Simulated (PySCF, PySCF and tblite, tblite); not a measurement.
# C₅H₁₀S₂: a path driven as ring inversion, and NMR exchange, part 2 of 2

PySCF and tblite. Atoms count from 0.

### Step 10. Shieldings, start: PBE0/def2-SVP

The job: settings as JSON, then the geometry in Å.

```
{"job": {"kind": "nmr", "xc": "PBE0", "basis": "def2-SVP", "pop": false}, "charge": 0, "multiplicity": 1}
S      1.999905     1.139042    -0.113512
C      0.673000     0.175319    -0.932884
C     -0.647815     0.938919    -0.936884
C     -1.325063     0.592123     0.403504
C     -0.591904    -0.646195     0.950934
C      0.299261    -1.113917    -0.200668
S      1.687819    -2.176901     0.303177
H      1.297898     1.449928     0.973411
H      1.071046    -0.012944    -1.930147
H     -0.496284     2.010153    -1.061185
H     -1.255464     0.586235    -1.771858
H     -2.382857     0.385082     0.250485
H     -1.253667     1.424376     1.103851
H     -1.277037    -1.431896     1.262905
H      0.028053    -0.389137     1.811846
H     -0.275924    -1.738777    -0.889811
H      2.442037    -1.179378     0.766924
```

Log:

```text
coarse grid: 14880 points
cycle   1  E = -991.8996364335  dE =  7.592e-01  |g| = 3.055e-01  |ddm| = 4.328e+00
cycle   2  E = -991.9082576223  dE = -8.621e-03  |g| = 2.818e-01  |ddm| = 9.477e-01
cycle   3  E = -991.9291974661  dE = -2.094e-02  |g| = 4.106e-02  |ddm| = 3.698e-01
cycle   4  E = -991.9295637754  dE = -3.663e-04  |g| = 1.643e-02  |ddm| = 1.020e-01
cycle   5  E = -991.9296357012  dE = -7.193e-05  |g| = 4.145e-03  |ddm| = 3.561e-02
cycle   6  E = -991.9296395542  dE = -3.853e-06  |g| = 1.541e-03  |ddm| = 6.516e-03
final grid: 133256 points
cycle   7  E = -992.0314413608  dE = -5.017e-05  |g| = 8.059e-03  |ddm| = 5.500e-02
cycle   8  E = -992.0314282663  dE =  1.309e-05  |g| = 1.071e-02  |ddm| = 2.405e-02
cycle   9  E = -992.0314582729  dE = -3.001e-05  |g| = 1.139e-03  |ddm| = 1.610e-02
cycle  10  E = -992.0314585908  dE = -3.179e-07  |g| = 3.182e-04  |ddm| = 2.231e-03
cycle  11  E = -992.0314586159  dE = -2.516e-08  |g| = 6.133e-05  |ddm| = 4.451e-04
cycle  12  E = -992.0314586169  dE = -9.377e-10  |g| = 1.616e-05  |ddm| = 1.209e-04
converged SCF energy = -992.0314586169

GIAO shielding tensors (ppm)
atom      isotropic    diamagn.    paramagn.     s11        s22        s33       span
  0 S      650.324    1055.884    -405.560    499.909    632.432    818.631    318.722
  1 C      142.337     247.589    -105.252    120.743    143.070    163.198     42.454
  2 C      160.849     247.004     -86.155    136.670    158.030    187.847     51.177
  3 C      176.038     247.844     -71.805    145.903    186.203    196.009     50.106
  4 C      162.069     247.110     -85.042    126.192    163.931    196.083     69.891
  5 C      147.700     246.236     -98.536    113.642    156.373    173.086     59.444
  6 S      636.165    1054.074    -417.910    517.124    567.566    823.804    306.681
  7 H       30.918      32.640      -1.722     23.180     30.782     38.793     15.613
  8 H       29.009      31.416      -2.407     24.620     26.445     35.962     11.342
  9 H       29.755      30.482      -0.727     24.784     28.155     36.327     11.542
 10 H       29.779      30.549      -0.770     24.687     27.258     37.393     12.707
 11 H       30.256      29.599       0.657     24.858     27.738     38.171     13.314
 12 H       30.124      30.764      -0.641     26.433     26.878     37.060     10.627
 13 H       29.845      30.061      -0.217     24.933     28.523     36.078     11.145
 14 H       30.370      32.027      -1.658     26.927     29.683     34.499      7.572
 15 H       29.087      31.755      -2.668     24.544     27.882     34.835     10.291
 16 H       28.733      30.832      -2.100     19.858     30.463     35.877     16.020
```

It took 19 s on 1 thread of Arm Neoverse V2, shared host; peak memory 0.7 GiB.

In short: HOMO -6.47 eV, LUMO 0.66 eV; dipole 2.51 D.

### Step 11. Single-point energy, saddle of leg 1: PBE0/def2-SVP

The job: settings as JSON, then the geometry in Å.

```
{"job": {"kind": "sp", "xc": "PBE0", "basis": "def2-SVP", "pop": false}, "charge": 0, "multiplicity": 1}
S      2.093749     1.083363    -0.989421
C      0.542482     0.120213    -1.092219
C     -0.683498     0.978819    -0.753449
C     -1.072848     0.552856     0.658757
C     -0.844480    -0.954903     0.623678
C      0.454854    -1.123419    -0.171743
S      1.885862    -1.403413     0.933549
H      1.895815     1.557194     0.240087
H      0.536790    -0.190163    -2.138491
H     -0.467460     2.042898    -0.835089
H     -1.494551     0.741796    -1.444265
H     -2.100191     0.813706     0.904272
H     -0.415838     1.021880     1.394929
H     -1.663436    -1.437163     0.086853
H     -0.774847    -1.402009     1.614042
H      0.447683    -2.035682    -0.770494
H      1.659914    -0.365974     1.739004
```

Log:

```text
coarse grid: 14880 points
cycle   1  E = -991.8850293214  dE =  7.628e-01  |g| = 3.229e-01  |ddm| = 4.332e+00
cycle   2  E = -991.8935685752  dE = -8.539e-03  |g| = 3.057e-01  |ddm| = 1.088e+00
cycle   3  E = -991.9189836558  dE = -2.542e-02  |g| = 3.544e-02  |ddm| = 4.333e-01
cycle   4  E = -991.9192357843  dE = -2.521e-04  |g| = 1.640e-02  |ddm| = 8.420e-02
cycle   5  E = -991.9193087803  dE = -7.300e-05  |g| = 3.124e-03  |ddm| = 3.191e-02
cycle   6  E = -991.9193116900  dE = -2.910e-06  |g| = 4.862e-04  |ddm| = 6.264e-03
final grid: 133256 points
cycle   7  E = -992.0216885628  dE = -4.415e-05  |g| = 9.142e-03  |ddm| = 5.097e-02
cycle   8  E = -992.0216643346  dE =  2.423e-05  |g| = 1.321e-02  |ddm| = 3.044e-02
cycle   9  E = -992.0217104819  dE = -4.615e-05  |g| = 1.096e-03  |ddm| = 2.038e-02
cycle  10  E = -992.0217107716  dE = -2.897e-07  |g| = 3.007e-04  |ddm| = 2.088e-03
cycle  11  E = -992.0217107944  dE = -2.282e-08  |g| = 5.289e-05  |ddm| = 4.334e-04
cycle  12  E = -992.0217107950  dE = -6.733e-10  |g| = 1.545e-05  |ddm| = 1.065e-04
converged SCF energy = -992.0217107950
```

Run time: 10 s. Hardware: 1 thread of Arm Neoverse V2, shared host; peak memory 0.6 GiB.

In short: HOMO -6.07 eV, LUMO 0.53 eV; dipole 2.61 D.

### Step 12. Second level: PBE0/def2-SVP + D3(BJ)

The job: settings as JSON, then the geometry in Å.

```
{"job": {"smiles": "S[C@@H]1CCC[C@@H]1S", "charge": 0, "mult": 1, "motion": "ring", "what": "5-membered ring", "atoms": [1, 2, 3, 4, 5], "ring": [1, 2, 3, 4, 5], "study": "path", "level": {"kind": "nmr", "xc": "PBE0", "basis": "def2-SVP", "wide": true}, "fields": [60, 80, 900], "first": 5, "seed": 464, "kind": "pathvar"}, "charge": 0, "multiplicity": 1}
S      1.999905     1.139042    -0.113512
C      0.673000     0.175319    -0.932884
C     -0.647815     0.938919    -0.936884
C     -1.325063     0.592123     0.403504
C     -0.591904    -0.646195     0.950934
C      0.299261    -1.113917    -0.200668
S      1.687819    -2.176901     0.303177
H      1.297898     1.449928     0.973411
H      1.071046    -0.012944    -1.930147
H     -0.496284     2.010153    -1.061185
H     -1.255464     0.586235    -1.771858
H     -2.382857     0.385082     0.250485
H     -1.253667     1.424376     1.103851
H     -1.277037    -1.431896     1.262905
H      0.028053    -0.389137     1.811846
H     -0.275924    -1.738777    -0.889811
H      2.442037    -1.179378     0.766924
```

Log:

```text
stationary points (kcal/mol above the start)
  n  kind          group   xTB      DFT    lowest mode
  0  minimum      C1       0.00     0.00      76.7
  1  saddle       Cs       2.37     6.12     -37.9
  2  minimum      C1      -0.00     0.00      76.5

GFN2-xTB energies: T/K, barrier G, reaction G (kcal/mol), k forward, k back (1/s)
 150.00     2.62    -0.00   4.74e+08   4.66e+08
 200.00     2.77    -0.01    3.9e+09   3.84e+09
 250.00     2.94    -0.01   1.41e+10   1.38e+10
 298.15     3.11    -0.01   3.26e+10   3.21e+10
 350.00     3.31    -0.01   6.28e+10   6.18e+10
 400.00     3.50    -0.01   1.02e+11      1e+11
 500.00     3.91    -0.02   2.03e+11      2e+11

PBE0/pcSseg-1 + D3(BJ) energies: T/K, barrier G, reaction G (kcal/mol), k forward, k back (1/s)
 150.00     6.64    -0.00        658        647
 200.00     6.79    -0.01   1.58e+05   1.55e+05
 250.00     6.96    -0.01    4.3e+06   4.23e+06
 298.15     7.13    -0.01   3.68e+07   3.62e+07
 350.00     7.33    -0.01   1.94e+08   1.91e+08
 400.00     7.52    -0.01   6.46e+08   6.36e+08
 500.00     7.93    -0.02   3.54e+09   3.49e+09

PBE0/def2-SVP + D3(BJ) energies: T/K, barrier G, reaction G (kcal/mol), k forward, k back (1/s)
 150.00     6.37    -0.00   1.64e+03   1.62e+03
 200.00     6.52    -0.01   3.14e+05   3.09e+05
 250.00     6.69    -0.01   7.45e+06   7.33e+06
 298.15     6.86    -0.01   5.84e+07   5.74e+07
 350.00     7.05    -0.01   2.87e+08   2.83e+08
 400.00     7.25    -0.01   9.11e+08   8.97e+08
 500.00     7.66    -0.02   4.67e+09   4.59e+09
```

Run time: 1.7 min. Hardware: 1 thread of Arm Neoverse V2, shared host; peak memory 0.79 GiB. This counts the runs that the step sums up.

Barriers by level (kcal/mol; entropies in cal/(mol K)). Zero-point and thermal terms come from xTB in every row. ΔG‡ leaves symmetry out; the rate counts one path; effective ΔG‡, where given, is the barrier that would give that rate by Eyring's equation alone:

| level | ΔE‡ | with zero-point | ΔH‡ | ΔS‡ | ΔG‡ (298 K) | ΔE of reaction | k at 298 K (1/s) | effective ΔG‡ |
| --- | --- | --- | --- | --- | --- | --- | --- | --- |
| GFN2-xTB | 2.37 | 2.36 | 1.73 | -4.6 | 3.11 | 0.00 | 3.3e+10 | 3.11 |
| PBE0/pcSseg-1 + D3(BJ) | 6.39 | 6.38 | 5.75 | -4.6 | 7.13 | 0.00 | 3.7e+07 | 7.13 |
| PBE0/def2-SVP + D3(BJ) | 6.11 | 6.11 | 5.48 | -4.6 | 6.86 | 0.00 | 5.8e+07 | 6.86 |

### Step 13. Outcome

What follows sums up all 2 parts.

```
                        quantity                              value
barrier (PBE0/pcSseg-1 + D3(BJ))   ΔE‡ 6.4, ΔG‡(298 K) 7.1 kcal/mol
              barrier (GFN2-xTB)                   ΔE‡ 2.4 kcal/mol
                   rate at 298 K                        3.7e+07 s⁻¹
                 end of the path  the start, renumbered or mirrored
            coalescence of 1H H7                   164 K at 900 MHz
```

The barrier is 6.4 kcal/mol at the DFT level (xTB: 2.4); with thermal terms and the count of paths the DFT value gives a rate of 3.7e+07 s⁻¹ at 298 K. An error of 1.4 kcal/mol changes that rate tenfold. The 1H lines of H7 and its partners, 2044 Hz apart at 900 MHz, merge at 164 K, so by this path alone the exchange at 298 K is fast for them; other paths were not followed. PBE0/def2-SVP + D3(BJ) moves the barrier from 6.4 to 6.1 kcal/mol.
